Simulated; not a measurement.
# CH4BGaO2 (SMILES [OH][Ga]1[BH]O[CH2]1) at CCSD(T)/Sapporo-DZP (accuracy low)

Aim: the energy difference between two shapes of CH4BGaO2 at CCSD(T)/Sapporo-DZP (accuracy low), from 2 runs. 

Program for the calculation: unnamed code.

## (1) Starting point

CH4BGaO2 has 9 atoms, charge 0, and is taken as a singlet. SMILES: `[OH][Ga]1[BH]O[CH2]1`. The shape is that of a PBE0-D4/def2-TZVP optimisation.

Bond lengths: O1–Ga2 1.783 Å, Ga2–B3 2.109 Å, B3–O4 1.344 Å, Ga2–C5 2.048 Å, O4–C5 1.464 Å, O1–H6 0.960 Å, B3–H7 1.194 Å, C5–H8 1.092 Å, C5–H9 1.092 Å. Some angles: O1–Ga2–B3 155.6°, O1–Ga2–C5 135.3°, B3–Ga2–C5 69.1°, Ga2–B3–O4 88.8°, B3–O4–C5 114.1°, Ga2–C5–O4 88.1°, Ga2–O1–H6 114.5°, Ga2–B3–H7 149.7°, O4–B3–H7 121.5°, Ga2–C5–H8 120.2°.

## (2) The energy at CCSD(T)/Sapporo-DZP (accuracy low)

run.yaml

```yaml
crystal:
  periodic: [false, false, false]
  atoms:
    - {symbol: O, position_ang: [-0.140900, 2.668400, -0.180000]}
    - {symbol: Ga, position_ang: [0.206000, 0.920500, -0.222600]}
    - {symbol: B, position_ang: [1.299500, -0.808200, -0.735000]}
    - {symbol: O, position_ang: [0.383300, -1.546100, -0.084800]}
    - {symbol: C, position_ang: [-0.698300, -0.762500, 0.515200]}
    - {symbol: H, position_ang: [-0.939100, 2.905000, 0.298100]}
    - {symbol: H, position_ang: [2.237800, -1.312200, -1.273600]}
    - {symbol: H, position_ang: [-0.704200, -0.956900, 1.589800]}
    - {symbol: H, position_ang: [-1.644100, -1.108100, 0.092800]}
basis:
  gaussian:
    orbitals: Sapporo-DZP.json
scf:
  lower_state_search: full
accuracy: low
correlation:
  method: ccsd_t
  electrons: all
```

The basis set Sapporo-DZP is read from a file made from the Basis Set Exchange's data (not shown).

Started as:

```sh
$ dft run run.yaml --threads 1 --pin off --max-ram 2610MiB --events-out events.jsonl --progress --plain --runs-dir runs
```

Standard output:

```text
Warning: RAYON_NUM_THREADS=1 ignored (pool sized by the plan → 1); use --threads N
Functional definition: HF
  name "HF"
  exchange = exact_x
  correlation = 0
1096 factors; integrals over basis functions are off by at most 8.5e-4 eV
mean field evaluation 1: about -58169.3594 eV, gradient 4.4e1 eV
mean field evaluation 2: about -58169.4345 eV, gradient 4.4e1 eV
mean field evaluation 4: about -58173.8161 eV, gradient 3.8e0 eV
mean field evaluation 8: about -58173.8944 eV, gradient 3.5e-1 eV
mean field evaluation 16: about -58173.7283 eV, gradient 3.8e0 eV
mean field -58173.89523540 eV, -2137.8512182187 hartree, gradient 8.4e-6 eV, S^2 0.000000; 0 other end points of the search recorded, 0 dependent functions left out
reference -58173.89523540 eV, -2137.8512182187 hartree; 31, 31 occupied and 72, 72 virtual orbitals, 1096 factors
second order -19.62469067 eV of doubles, -0.00000000 eV of singles
cycle   1  -19.66783730 eV  change   -4.3e-2 eV  update   1.3e-1
cycle   2  -20.26006936 eV  change   -5.9e-1 eV  update   4.0e-2
cycle   3  -20.42624666 eV  change   -1.7e-1 eV  update   2.5e-2
cycle   4  -20.41688801 eV  change    9.4e-3 eV  update   7.4e-3
cycle   5  -20.41327858 eV  change    3.6e-3 eV  update   3.7e-3
cycle   6  -20.41487779 eV  change   -1.6e-3 eV  update   1.2e-3
cycle   7  -20.41434063 eV  change    5.4e-4 eV  update   4.4e-4
cycle   8  -20.41411780 eV  change    2.2e-4 eV  update   1.4e-4
cycle   9  -20.41417901 eV  change   -6.1e-5 eV  update   5.7e-5
cycle  10  -20.41421261 eV  change   -3.4e-5 eV  update   2.0e-5
perturbative correction -0.69142470 eV, -0.0254093889 hartree
Total energy: -58195.00087271 eV, -2138.6268360837 hartree
```

It took 1.8 min on 1 thread of Arm Neoverse V1, shared host; peak memory 0.76 GiB.

## (3) The distorted shape

run.yaml

```yaml
crystal:
  periodic: [false, false, false]
  atoms:
    - {symbol: O, position_ang: [-0.180972, 2.672726, -0.151680]}
    - {symbol: Ga, position_ang: [0.244940, 0.864278, -0.249791]}
    - {symbol: B, position_ang: [1.228927, -0.830110, -0.764453]}
    - {symbol: O, position_ang: [0.367356, -1.554662, -0.083199]}
    - {symbol: C, position_ang: [-0.737420, -0.813286, 0.405668]}
    - {symbol: H, position_ang: [-0.963592, 2.888093, 0.292828]}
    - {symbol: H, position_ang: [2.247133, -1.282515, -1.208992]}
    - {symbol: H, position_ang: [-0.659771, -0.910153, 1.536660]}
    - {symbol: H, position_ang: [-1.593287, -1.083108, 0.098718]}
basis:
  gaussian:
    orbitals: Sapporo-DZP.json
scf:
  lower_state_search: full
accuracy: low
correlation:
  method: ccsd_t
  electrons: all
```

The basis set Sapporo-DZP is read from a file made from the Basis Set Exchange's data (not shown).

Started as:

```sh
$ dft run run.yaml --threads 1 --pin off --max-ram 2610MiB --events-out events.jsonl --progress --plain --runs-dir runs
```

Standard output, shortened:

```text
Warning: RAYON_NUM_THREADS=1 ignored (pool sized by the plan → 1); use --threads N
[... 2 set-up lines as earlier in the session ...]
[...]
1096 factors; integrals over basis functions are off by at most 8.1e-4 eV
[...]
mean field -58173.06703348 eV, -2137.8207823594 hartree, gradient 4.7e-6 eV, S^2 0.000000; 0 other end points of the search recorded, 0 dependent functions left out
reference -58173.06703348 eV, -2137.8207823594 hartree; 31, 31 occupied and 72, 72 virtual orbitals, 1096 factors
second order -19.54714626 eV of doubles, -0.00000000 eV of singles
cycle   1  -19.61329984 eV  change   -6.6e-2 eV  update   1.3e-1
[...]
cycle  10  -20.34119283 eV  change   -5.0e-5 eV  update   2.9e-5
perturbative correction -0.67838796 eV, -0.0249302976 hartree
Total energy: -58194.08661426 eV, -2138.5932377055 hartree
```

Run time: 1.8 min. Hardware: 1 thread of Arm Neoverse V1, shared host; peak memory 0.76 GiB.

## (4) Results

Level: CCSD(T)/Sapporo-DZP (accuracy low).

| quantity | value |
| --- | --- |
| first shape: total energy | -2138.62684 Eh |
| first shape: correlation energy | -775.6 mEh |
| first shape: (T) correction | -25.41 mEh |
| first shape: T1 diagnostic | 0.013 |
| distorted shape: total energy | -2138.59324 Eh |
| distorted shape: correlation energy | -772.5 mEh |
| distorted shape: (T) correction | -24.93 mEh |
| distorted shape: T1 diagnostic | 0.013 |
| energy change with the atoms displaced | 0.914 eV |

What this shows: With the atoms displaced the energy rises by 0.91 eV (88.2 kJ/mol). The first shape isn't relaxed at this level, so the change isn't measured from a minimum. The triples (first shape) make up 3.3 % of the correlation energy. The accuracy setting (first shape) is loose, so the last digits carry no meaning. The triples (distorted shape) make up 3.2 % of the correlation energy. The accuracy setting (distorted shape) is loose, so the last digits carry no meaning.
